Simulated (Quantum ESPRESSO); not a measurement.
## CmAs: equation of state with PBE

Crystal: CmAs.

```xyz
2
Lattice="0.0000 2.9505 2.9505 2.9505 0.0000 2.9505 2.9505 2.9505 0.0000" Properties=species:S:1:pos:R:3 pbc="T T T"
Cm    2.9505    2.9505    2.9505
As    0.0000    0.0000    0.0000
```

```yaml
Program: Quantum ESPRESSO 7.5
Task: equation of state
Functional: PBE
Potentials_or_basis: unnamed-code NC SR PBE actinides with PseudoDojo
Cutoff: 1605 eV
Density_cutoff: 6422 eV
k_mesh: 8 × 8 × 8
Occupations: fermi-dirac, width 0.05 eV
Spin: collinear spin, ferromagnetic start
Starting_moments: "[7.0, 0.0] μB"
```

```json
{
 "Equilibrium volume": "26.11 Å³/atom",
 "Bulk modulus": "67 GPa",
 "Pressure derivative of the bulk modulus": "3.6"
}
```

Energy against volume, from the lowest point:
| volume (Å³/atom) | energy (meV/atom) |
| --- | --- |
| 24.658 | 18.31 |
| 25.172 | 7.36 |
| 25.685 | 1.41 |
| 26.199 | 0.00 |
| 26.713 | 2.75 |
| 27.227 | 9.31 |

All runs of the series together: 28 min on 2 threads of Intel(R) Xeon(R) Platinum 8488C (Sapphire Rapids), with other jobs on the host.

Caveat: the magnetic or orbital state may not be the lowest. Zero-point motion and thermal expansion aren't in these numbers.
